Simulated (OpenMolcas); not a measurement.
# Sc²⁺ among point charges: CASSCF levels and susceptibility

How does a field of 6 point charges split the states of Sc²⁺, and what χT follows?

The numbers are computed with OpenMolcas 26.06 (state-averaged CASSCF, spin-orbit coupling by RASSI with atomic mean-field integrals), except any that are marked as measured or tabulated.

1 further run of the same task is left out (it didn't finish).

### Step 1. Starting point

* Species: Sc²⁺ (scandium, Z = 21, 19 electrons)
* Basis: ANO-RCC-VDZP [5s4p2d1f], 34 functions
* Scalar Hamiltonian: DKH2, point nucleus
* Inactive shells: 1s 2s 2p 3s 3p
* Active space: 1 electron in 5 orbitals (3d)
* Some configurations of this space: 3d
* Orbitals: optimised for each spin and parity, averaged over all roots

Outer shells as boxes (Hund's rule):

3d
```
3d [↑ ][  ][  ][  ][  ]
```

The ion sits among 6 point charges of -1.5 e arranged as a tetragonal octahedron (D4h), 2.06 Å from the ion, with the axial distance 2.472 Å. The active orbitals were held to one l.

The work runs as a chain of OpenMolcas steps in one folder; each step below is one input file. Labels, J, g values, rates, χT and fits are worked out afterwards by a script from the matrices that RASSI stores. The input lists half of the charges; inversion (Group=XYZ) makes the rest.

### Step 2. GATEWAY and SEWARD: basis and integrals

Contents of a.inp:

```
&GATEWAY
Coord
1

Sc 0.0 0.0 0.0
Basis=ANO-RCC-VDZP
Group=XYZ
NoMove
AngMom=0.0 0.0 0.0
AMFI
XField
3 Angstrom 0
2.060000 0.000000 0.000000 -1.500000
0.000000 2.060000 0.000000 -1.500000
0.000000 0.000000 2.472000 -1.500000
&SEWARD
```

Run with:

```
$ OMP_NUM_THREADS=1 MOLCAS_MEM=1689 MOLCAS_PROJECT=a pymolcas a.inp > a.log
```

Log:

```text
Basis set label: SC.ANO-RCC...5S4P2D1F.

      Electronic valence basis set:
      ------------------
      Associated Effective Charge  21.000000 au
      Associated Actual Charge     21.000000 au
      Nuclear Model: Point charge

      Shell  nPrim  nBasis  Cartesian Spherical Contaminant
         s      21       5        X
         p      15       4        X
         d      10       2                 X
         f       6       1                 X
                  Relativistic Douglas-Kroll-Hess integrals:
                    - DKH order of Hamiltonian: 2
                    - DKH order of Properties : 0
                  Atomic mean-field integrals
```

### Step 3. CASSCF: doublets of even parity, 5 roots

Contents of a.inp:

```
&RASSCF
FileOrb=start.orb
Symmetry=1
Spin=2
nActEl=1 0 0
Inactive=3 6
Ras2=5 0
CIRoot=5 5 1
SDav=5
CIMx=300
Iter=120 100
PrWF=0.3
OrbListing=Nothing
MaxOrb=0
SupSym
1
10 4 5 6 7 8 11 12 13 14 15
0
>>> COPY $Project.JobIph JOB001
```

start.orb holds the contracted functions of the basis, ordered by shell, or the orbitals of the step before.

Log, cut to the lines that bear on the results:

```text
[...]
      Number of active orbitals                  5
[...]
      Spin quantum number                      0.5
[...]
      Active orbitals                            5   0
[...]
      Number of CSFs                             5
      Number of root(s) required                 5
[...]
      Convergence after  7 iterations
[...]
      Natural orbitals and occupation numbers for root  1
      sym 1:   0.000000   1.000000  -0.000000   0.000000   0.000000
      Natural orbitals and occupation numbers for root  2
      sym 1:  -0.000000  -0.000000   0.000000   1.000000   0.000000
      Natural orbitals and occupation numbers for root  3
      sym 1:   1.000000   0.000000  -0.000000   0.000000   0.000000
::    RASSCF root number  1 Total energy:   -767.03441412
::    RASSCF root number  2 Total energy:   -767.03441412
::    RASSCF root number  3 Total energy:   -767.01523511
::    RASSCF root number  4 Total energy:   -766.99711906
::    RASSCF root number  5 Total energy:   -766.95736438
```

### Step 4. State interaction with spin-orbit coupling

Contents of a.inp:

```
&RASSI
NrOfJobIphs=1 5
1 2 3 4 5
IphNames
JOB001
EJob
SpinOrbit
DIPRint=1.0
SOCoupling=1000.0
Subsets=2
Property=9
'ANGMOM' 1 'ANGMOM' 2 'ANGMOM' 3 'MLTPL  1' 1 'MLTPL  1' 2 'MLTPL  1' 3
'AMFI' 1 'AMFI' 2 'AMFI' 3
SOProperty=3
'ANGMOM' 1 'ANGMOM' 2 'ANGMOM' 3
```

Run with:

```
$ OMP_NUM_THREADS=1 MOLCAS_MEM=1689 MOLCAS_PROJECT=a pymolcas a.inp > a.log
```

Log, cut to the lines that bear on the results:

```text
SPIN-FREE ENERGIES:
  (Shifted by EMIN (a.u.) =       -767.0344141191)
 SF State       Relative EMIN(au)   Rel lowest level(eV)    D:o, cm**(-1)      L_eff
     1             0.0000000000        0.0000000000              0.0000         2.0
     2             0.0000000000        0.0000000000              0.0000         2.0
     3             0.0191790117        0.5218874944           4209.3065         2.0
     4             0.0372950567        1.0148501934           8185.3188         2.0
     5             0.0770497400        2.0966302345          16910.4633         2.0
     Dipole printing threshold changed to   1.00000000E+00
Eigenvalues of complex Hamiltonian:
   -----------------------------------
  (Shifted by EMIN (a.u.) =       -767.0344141191)
 SO State       Relative EMIN(au)   Rel lowest level(eV)    D:o, cm**(-1)     J-value
     1            -0.0001556403        0.0000000000              0.0000         1.9
     2            -0.0001556403        0.0000000000              0.0000         1.9
     3             0.0001480758        0.0082645344             66.6580         1.9
     4             0.0001480758        0.0082645344             66.6580         1.9
     5             0.0191794741        0.5261352663           4243.5671         1.2
     6             0.0191794741        0.5261352663           4243.5671         1.2
     7             0.0372993816        1.0192030662           8220.4271         2.1
     8             0.0372993816        1.0192030662           8220.4271         2.1
     9             0.0770525171        2.1009409918          16945.2319         1.1
    10             0.0770525171        2.1009409918          16945.2319         1.1
Weights of the five most important spin-orbit-free states for each spin-orbit state.
[...]
```

These steps took 1.3 s in all on 1 thread of Arm Neoverse V2, shared host.

States without spin-orbit coupling:

| state | degeneracy | E (cm-1) | free-ion L (%) |
| --- | --- | --- | --- |
| 2E | 2 | 0 | D (100) |
| 2B2 | 1 | 4209 | D (100) |
| 2A1 | 1 | 8185 | D (100) |
| 2B1 | 1 | 16910 | D (100) |

With spin-orbit coupling:

```
E (cm-1)  Degeneracy  Label  2S+1               g
     0.0           2   E1/2     2  0.00 0.05 0.05
    66.7           2   E3/2     2  0.02 0.02 4.00
    4244           2   E3/2     2  1.95 2.03 2.03
    8220           2   E1/2     2  2.00 2.05 2.05
   16945           2   E3/2     2  2.01 2.01 2.05
```

Principal g values are given for doublets only; a zero marks a field direction without first-order Zeeman splitting.

Powder χT (cm³ K/mol): 0.01 at 2 K, 0.03 at 5 K, 0.05 at 10 K, 0.10 at 20 K, 0.26 at 50 K, 0.37 at 100 K, 0.42 at 150 K, 0.45 at 200 K, 0.47 at 250 K, 0.48 at 300 K.

Orbitals of the lowest block (energies include the constant potential of the surroundings):

| shell | space | energy (hartree) | mean occupation | ⟨r²⟩ (bohr²) |
| --- | --- | --- | --- | --- |
| 1s | inactive | -165.2333 | 2.000 | 0.00713 |
| 2s | inactive | -17.6695 | 2.000 | 0.137 |
| 2p | inactive | -14.0962 | 6.000 | 0.115 |
| 3s | inactive | -0.9846 | 2.000 | 1.32 |
| 3p | inactive | 0.0279 | 6.000 | 1.59 |
| 3d | RAS2 |  | 1.000 | 3.93 |

### Step 5. Results

| quantity | value |
| --- | --- |
| method | CASSCF |
| spin-free ground state | 2E, 2-fold in its orbital part |
| first state of the same spin within the active space | 2B2 at 4210 cm⁻¹ |
| lowest level | 2-fold E1/2, g = 0.00, 0.05, 0.05 |
| next level | 66.7 cm⁻¹ |
| χT at 300 K | 0.48 cm³ K/mol |
| effective moment at 300 K | 1.96 μB |

The spin-free ground state (2E) comes to 100 % from free-ion D terms and keeps the highest spin of the shell. χT at 300 K is 0.48, against 0.38 cm³ K/mol for the spin alone, so orbital moment adds to it. The field of point charges can differ much from that of real complexes. This is an electrostatic model: the charges have no orbitals.
